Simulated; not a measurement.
**The first electron to leave Mc⁷⁺**

Mc⁷⁺ stands in [Rn] 5f14 6d8. From which sub-shell is an electron easiest to take? Each removal is a run of its own. The parent's configuration is the lowest that an earlier search found at this level.

Method: scalar-relativistic Kohn-Sham, PBEsol, spin-polarised, spherical densities, finite nucleus; open shells are filled with parallel spins first. Code: a radial shooting solver on a logarithmic mesh, Libxc functionals.

1 further run of the same task is left out (set aside as unsound or not needed).

### Step 1. Starting point

| Quantity | Value |
| --- | --- |
| element | moscovium (Z = 115) |
| charge | +7 |
| electrons | 108 |
| configuration | [Rn] 5f14 6d8 |
| nuclear rms radius | 6.1036 fm |

The outer shells:

Mc⁷⁺
```
[Rn] core
5f [↑↓][↑↓][↑↓][↑↓][↑↓][↑↓][↑↓]
6d [↑↓][↑↓][↑↓][↑ ][↑ ]
```

In the logs a row gives level, spin channel, occupation and eigenvalue; Etot, Ekin, Encl (electron-nucleus), Eh (Hartree) and Exc are energies, all in hartree; err is the last residual, it the number of iterations.

### Step 2. The parent, Mc⁷⁺

The parent was computed earlier with the same settings: E = -50403.387959 hartree. Its outer levels (eV):

| level | occupation | energy (eV) |
| --- | --- | --- |
| 6s up | 1 | -263.62 |
| 6s down | 1 | -262.90 |
| 5f up | 7 | -199.46 |
| 5f down | 7 | -199.13 |
| 6p up | 3 | -171.88 |
| 6p down | 3 | -170.61 |
| 6d up | 5 | -104.06 |
| 6d down | 3 | -102.50 |

### Step 3. Remove 6d: [Rn] 5f14 6d7

Input:

```text
Z 115
configuration [Rn] 5f14 6d7
relativity scalar-relativistic
functional pbe_sol,pbe_sol
spin polarised
nucleus finite rms 6.1036 fm
c 137.035999084
```

The log of the run:

```text
1s      1   1.0000       -7603.31794383
2s      1   1.0000       -1572.46653903
2p      1   3.0000       -1158.47526170
3s      1   1.0000        -427.30573930
3p      1   3.0000        -317.30934161
3d      1   5.0000        -254.27338268
4s      1   1.0000        -126.68841946
4p      1   3.0000         -91.14370465
4d      1   5.0000         -67.19853768
4f      1   7.0000         -45.47454035
5s      1   1.0000         -36.78309895
5p      1   3.0000         -24.84881475
5d      1   5.0000         -16.02397536
5f      1   7.0000          -8.01138828
6s      1   1.0000         -10.36129731
6p      1   3.0000          -6.97073033
6d      1   5.0000          -4.43432255
1s      2   1.0000       -7603.31796430
2s      2   1.0000       -1572.45983151
2p      2   3.0000       -1158.46870018
3s      2   1.0000        -427.30232444
3p      2   3.0000        -317.30596170
3d      2   5.0000        -254.26803556
4s      2   1.0000        -126.68227337
4p      2   3.0000         -91.13823470
4d      2   5.0000         -67.19210484
4f      2   7.0000         -45.46835807
5s      2   1.0000         -36.76992708
5p      2   3.0000         -24.83695471
5d      2   5.0000         -16.01181498
5f      2   7.0000          -7.99204271
6s      2   1.0000         -10.31877312
6p      2   3.0000          -6.89599284
6d      2   2.0000          -4.34199090
Etot -50399.337457691494
Ekin 68385.17197151507
Encl -135402.86442042497
Eh 17322.196432340308
Exc -703.8414411218948
err 1.3047859480251856e-08
it 15
```

E − E(parent) = 110.22 eV.

### Step 4. Remove 6p: [Hg] 5f14 6p5 6d8

Input: that of step 3 with these lines changed.

```diff
@@ -1,3 +1,3 @@
 Z 115
-configuration [Rn] 5f14 6d7
+configuration [Hg] 5f14 6p5 6d8
 relativity scalar-relativistic
```

The log of the run:

```text
1s      1   1.0000       -7603.46122848
2s      1   1.0000       -1572.58564693
2p      1   3.0000       -1158.59422416
3s      1   1.0000        -427.41941711
3p      1   3.0000        -317.42299909
3d      1   5.0000        -254.38537612
4s      1   1.0000        -126.80162513
4p      1   3.0000         -91.25688076
4d      1   5.0000         -67.31117466
4f      1   7.0000         -45.58704198
5s      1   1.0000         -36.89360902
5p      1   3.0000         -24.95817051
5d      1   5.0000         -16.13192501
5f      1   7.0000          -8.11503229
6s      1   1.0000         -10.45316413
6p      1   3.0000          -7.04089611
6d      1   5.0000          -4.47861458
1s      2   1.0000       -7603.45715158
2s      2   1.0000       -1572.57855571
2p      2   3.0000       -1158.58647954
3s      2   1.0000        -427.41451973
3p      2   3.0000        -317.41814305
3d      2   5.0000        -254.37926149
4s      2   1.0000        -126.79390515
4p      2   3.0000         -91.24954539
4d      2   5.0000         -67.30298090
4f      2   7.0000         -45.57921124
5s      2   1.0000         -36.87768690
5p      2   3.0000         -24.94358182
5d      2   5.0000         -16.11536125
5f      2   7.0000          -8.08854058
6s      2   1.0000         -10.39669250
6p      2   2.0000          -6.95945342
6d      2   3.0000          -4.39342223
Etot -50396.783395047016
Ekin 68381.81972268393
Encl -135386.06515677646
Eh 17311.08845809094
Exc -703.6264190454235
err 1.1817934630186338e-08
it 15
```

E − E(parent) = 179.72 eV.

### Step 5. Remove 5f: [Rn] 5f13 6d8

Input: that of step 4 with these lines changed.

```diff
@@ -1,3 +1,3 @@
 Z 115
-configuration [Hg] 5f14 6p5 6d8
+configuration [Rn] 5f13 6d8
 relativity scalar-relativistic
```

The log of the run:

```text
1s      1   1.0000       -7603.70393162
2s      1   1.0000       -1572.87157067
2p      1   3.0000       -1158.88167363
3s      1   1.0000        -427.75333924
3p      1   3.0000        -317.75813853
3d      1   5.0000        -254.72005444
4s      1   1.0000        -127.11770577
4p      1   3.0000         -91.56679309
4d      1   5.0000         -67.62049962
4f      1   7.0000         -45.90509532
5s      1   1.0000         -37.18236781
5p      1   3.0000         -25.22668884
5d      1   5.0000         -16.37600793
5f      1   7.0000          -8.32259248
6s      1   1.0000         -10.56923513
6p      1   3.0000          -7.10468820
6d      1   5.0000          -4.50898694
1s      2   1.0000       -7603.70393594
2s      2   1.0000       -1572.86629880
2p      2   3.0000       -1158.87632064
3s      2   1.0000        -427.74000341
3p      2   3.0000        -317.74322863
3d      2   5.0000        -254.70589836
4s      2   1.0000        -127.10548844
4p      2   3.0000         -91.55640976
4d      2   5.0000         -67.60858885
4f      2   7.0000         -45.88969935
5s      2   1.0000         -37.14532646
5p      2   3.0000         -25.18461725
5d      2   5.0000         -16.33255367
5f      2   6.0000          -8.27652716
6s      2   1.0000         -10.51837804
6p      2   3.0000          -7.04291677
6d      2   3.0000          -4.44361299
Etot -50395.593933030104
Ekin 68382.38710160041
Encl -135359.08605827
Eh 17284.211740334875
Exc -703.1067166953803
err 1.1557221471863898e-08
it 15
```

E − E(parent) = 212.09 eV.

### Step 6. Remove 6s: [Xe] 4f14 5d10 5f14 6s1 6p6 6d8

Input: that of step 5 with these lines changed.

```diff
@@ -1,3 +1,3 @@
 Z 115
-configuration [Rn] 5f13 6d8
+configuration [Xe] 4f14 5d10 5f14 6s1 6p6 6d8
 relativity scalar-relativistic
```

The log of the run:

```text
1s      1   1.0000       -7603.58786409
2s      1   1.0000       -1572.70148351
2p      1   3.0000       -1158.70799091
3s      1   1.0000        -427.53234321
3p      1   3.0000        -317.53555094
3d      1   5.0000        -254.49793537
4s      1   1.0000        -126.91471839
4p      1   3.0000         -91.36975304
4d      1   5.0000         -67.42391535
4f      1   7.0000         -45.69967231
5s      1   1.0000         -37.00211450
5p      1   3.0000         -25.06459196
5d      1   5.0000         -16.23486239
5f      1   7.0000          -8.20869864
6s      1   1.0000         -10.52166825
6p      1   3.0000          -7.08253534
6d      1   5.0000          -4.49890837
1s      2   1.0000       -7603.57958653
2s      2   1.0000       -1572.69218653
2p      2   3.0000       -1158.69936095
3s      2   1.0000        -427.52600227
3p      2   3.0000        -317.52936003
3d      2   5.0000        -254.49034170
4s      2   1.0000        -126.90504967
4p      2   3.0000         -91.35982991
4d      2   5.0000         -67.41277615
4f      2   7.0000         -45.68911238
5s      2   1.0000         -36.98357476
5p      2   3.0000         -25.04525095
5d      2   5.0000         -16.21005718
5f      2   7.0000          -8.17276886
6s      2   0.0000         -10.45636933
6p      2   3.0000          -7.00574699
6d      2   3.0000          -4.42533451
Etot -50393.34260159882
Ekin 68373.71899489814
Encl -135364.30911787372
Eh 17300.67925989463
Exc -703.4317385178723
err 1.0312272371236846e-08
it 15
```

E − E(parent) = 273.35 eV.

### Step 7. What came out

```
     case              final configuration  Δ-SCF (eV)  −ε of the level emptied (eV)
remove 6d                    [Rn] 5f14 6d7      110.22                        102.50
remove 6p                [Hg] 5f14 6p5 6d8      179.72                        170.61
remove 5f                    [Rn] 5f13 6d8      212.09                        199.13
remove 6s  [Xe] 4f14 5d10 5f14 6s1 6p6 6d8      273.35                        262.90
```

The 6d electron leaves first, at 110.22 eV; the next cheapest, 6p, costs 179.72 eV. 6d is also the highest occupied level of the parent.

Cost: 5 timed runs behind this took 0.27 to 0.28 s of wall time each (median 0.28 s), on one thread (processor not recorded).
